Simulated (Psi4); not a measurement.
**GeH3O (SMILES [O][GeH3]) at UHSE06/def2-TZVP**

Aim: the vertical ionisation energy of GeH3O at UHSE06/def2-TZVP, from 2 runs. 

Program for the calculation: Psi4 1.11.

### Step 1. The system as given

GeH3O has 5 atoms, charge 0, and is taken as a doublet. SMILES: `[O][GeH3]`. The shape is that of a PBE0-D4/def2-TZVP optimisation.

Bond lengths: O1–Ge2 1.795 Å, Ge2–H3 1.536 Å, Ge2–H4 1.536 Å, Ge2–H5 1.537 Å. Angles: O1–Ge2–H3 109.7°, O1–Ge2–H4 109.7°, O1–Ge2–H5 102.4°, H3–Ge2–H4 111.5°, H3–Ge2–H5 111.6°, H4–Ge2–H5 111.6°.

### Step 2. Energy and forces at UHSE06/def2-TZVP

The input, geh3o.inp:

```
memory 2200 MB

molecule system {
  0 2
  O     -1.443900     0.418600     0.777300
  Ge     0.072300    -0.056300    -0.056900
  H     -0.162200    -0.091200    -1.574700
  H      0.548000    -1.418100     0.471500
  H      1.035700     1.073400     0.341400
  symmetry c1
}

set {
  reference uks
  puream true
  e_convergence 1e-09
  d_convergence 1e-08
  scf_type pk
  dft_radial_points 99
  dft_spherical_points 590
  maxiter 100
}

energy_value, wavefunction = gradient("hse06/def2-TZVP", return_wfn=True)
oeprop(wavefunction, "LOWDIN_CHARGES", "QUADRUPOLE", "DIPOLE", title="HSE06")
```

Launch:

```console
$ psi4 -i geh3o.inp -o geh3o.out -n 1
```

geh3o.out:

```text
[...]
  Running in c1 symmetry.
[...]
  Nuclear repulsion =  113.909881399441815
[...]
  Multiplicity = 2
[...]
  Nalpha       = 22
  Nbeta        = 21
[...]
    Number of basis functions: 97
[...]
   @UKS iter   1: -2152.02747105361777   -1.84674e+00   3.18995e-02 ADIIS/DIIS
[...]
   @UKS iter  22: -2153.63985967468534    4.54747e-13   1.67354e-10 DIIS
[...]
   @S^2 Observed:                7.541398299E-01
[...]
    Orbital Energies [Eh]
    ---------------------
    Alpha Occupied:
       1A   -399.111835     2A    -49.922421     3A    -44.396054
       4A    -44.395374     5A    -44.395127     6A    -19.240796
       7A     -6.294241     8A     -4.447901     9A     -4.445895
      10A     -4.445141    11A     -1.247623    12A     -1.242473
      13A     -1.240906    14A     -1.239042    15A     -1.238651
      16A     -0.977893    17A     -0.562870    18A     -0.426087
      19A     -0.381331    20A     -0.378866    21A     -0.346276
      22A     -0.312250
    Alpha Virtual:
      23A     -0.011581    24A      0.017022    25A      0.043886
[...]
  @UKS Final Energy: -2153.63985967468534
   => Energetics <=
    Nuclear Repulsion Energy =            113.9098813994418151
    One-Electron Energy =               -3226.7547472809087594
    Two-Electron Energy =                1026.5647916951568277
    DFT Exchange-Correlation Energy =     -67.3597854883754792
    Empirical Dispersion Energy =           0.0000000000000000
    VV10 Nonlocal Energy =                  0.0000000000000000
    Total Energy =                      -2153.6398596746857947
[...]
  -Total Gradient:
     Atom            X                  Y                   Z
    ------   -----------------  -----------------  -----------------
       1        0.000626841391    -0.000183431290    -0.000335510136
       2       -0.000669544731     0.000212457058     0.000359027781
       3        0.000029987972    -0.000018003297     0.000026125115
       4        0.000012492894     0.000018051986    -0.000032799012
       5       -0.000013440032    -0.000027442625    -0.000009902668
[...]
 Multipole Moments:
 ------------------------------------------------------------------------------------
     Multipole            Electronic (a.u.)      Nuclear  (a.u.)        Total (a.u.)
 ------------------------------------------------------------------------------------
 L = 1.  Multiply by 2.5417464519 to convert [e a0] to [Debye]
 Dipole X            :          1.1850702           -0.5033161            0.6817540
 Dipole Y            :         -0.4793622            0.2688943           -0.2104679
 Dipole Z            :         -0.7223475            0.3491948           -0.3731526
 Magnitude           :                                                    0.8051883
 L = 2.  Multiply by 1.3450342976 to convert [e a0^2] to [Debye ang]
 Quadrupole XX       :        -79.7113608           60.0876558          -19.6237050
 Quadrupole XY       :         16.7180854          -15.7665169            0.9515685
[...]
```

Wall time 2.2 min (1 thread of AMD EPYC 7R43 (Zen 3), shared host); peak memory 1.1 GiB.

### Step 3. The singlet cation

The input, calc.inp:

```
memory 2200 MB

molecule m {
  1 1
  O     -2.72857555     0.79103936     1.46888412
  Ge     0.13662720    -0.10639158    -0.10752542
  H     -0.30651358    -0.17234302    -2.97575173
  H      1.03556992    -2.67982062     0.89100587
  H      1.95718935     2.02843202     0.64515250
  units au
  symmetry c1
}

set {
  puream true
  e_convergence 1e-09
  d_convergence 1e-08
  scf_type pk
  dft_radial_points 99
  dft_spherical_points 590
}

result, w = gradient("hse06/def2-TZVP", return_wfn=True)
oeprop(w, "MULLIKEN_CHARGES", "QUADRUPOLE", "DIPOLE", title="HSE06")
print_variables()
```

Launch:

```console
$ psi4 calc.inp calc.out -n 1
```

calc.out (excerpt; [...] marks lines left out):

```text
[...]
  Running in c1 symmetry.
[...]
  Nuclear repulsion =  113.909881341768397
[...]
  Multiplicity = 1
[...]
  Nalpha       = 21
  Nbeta        = 21
[...]
    Number of basis functions: 97
[...]
   @RKS iter   1: -2151.58140690713481   -1.40068e+00   3.19502e-02 DIIS/ADIIS
[...]
   @RKS iter  17: -2153.17201234907452   -3.63798e-12   9.84987e-09 DIIS
[...]
  @RKS Final Energy: -2153.17201234907452
   => Energetics <=
    Nuclear Repulsion Energy =            113.9098813417683971
    One-Electron Energy =               -3214.3005086449970804
    Two-Electron Energy =                1014.2628132699734351
    DFT Exchange-Correlation Energy =     -67.0441983158198980
    Empirical Dispersion Energy =           0.0000000000000000
    VV10 Nonlocal Energy =                  0.0000000000000000
    Total Energy =                      -2153.1720123490749756
[...]
  -Total Gradient:
     Atom            X                  Y                   Z
    ------   -----------------  -----------------  -----------------
       1       -0.016930832180    -0.001484266445     0.004906631323
       2        0.024133689828     0.030048015266     0.011143872507
       3        0.002532933374    -0.011706086034     0.004525590803
       4       -0.003324000719    -0.000761573980    -0.012353162592
       5       -0.006435745870    -0.016096753317    -0.008213843660
[...]
 Multipole Moments:
 ------------------------------------------------------------------------------------
     Multipole            Electronic (a.u.)      Nuclear  (a.u.)        Total (a.u.)
 ------------------------------------------------------------------------------------
 L = 1.  Multiply by 2.5417464519 to convert [e a0] to [Debye]
 Dipole X            :          1.2646036           -0.5033161            0.7612875
 Dipole Y            :         -0.2107550            0.2688943            0.0581393
 Dipole Z            :         -0.5754264            0.3491948           -0.2262315
 Magnitude           :                                                    0.7963162
 L = 2.  Multiply by 1.3450342976 to convert [e a0^2] to [Debye ang]
 Quadrupole XX       :        -73.6916235           60.0876558          -13.6039677
 Quadrupole XY       :         16.7593907          -15.7665170            0.9928737
[...]
  Mulliken Charges: (a.u.)
   Center  Symbol    Alpha    Beta     Spin     Total
[...]
```

Run time: 83 s. Hardware: 1 thread of AMD EPYC 7R43 (Zen 3), shared host; peak memory 1.1 GiB.

### Step 4. Outcome

Level: UHSE06/def2-TZVP.

```
                                          quantity           value
                       doublet GeH3O: total energy  -2153.63986 Eh
                      doublet GeH3O: dipole moment          2.05 D
 doublet GeH3O: HOMO energy (highest over α and β)        -7.98 eV
  doublet GeH3O: LUMO energy (lowest over α and β)        -4.46 eV
                               doublet GeH3O: ⟨S²⟩           0.754
           doublet GeH3O: largest force on an atom      0.041 eV/Å
                      singlet cation: total energy  -2153.17201 Eh
                       singlet cation: HOMO energy       -15.90 eV
                       singlet cation: LUMO energy       -15.09 eV
                     singlet cation: HOMO–LUMO gap         0.81 eV
          singlet cation: largest force on an atom      2.063 eV/Å
vertical ionisation energy (to the singlet cation)       12.731 eV
```

The vertical ionisation energy comes to 12.73 eV (294 kcal/mol). Only the singlet of the ionised species was computed; a triplet could lie lower.
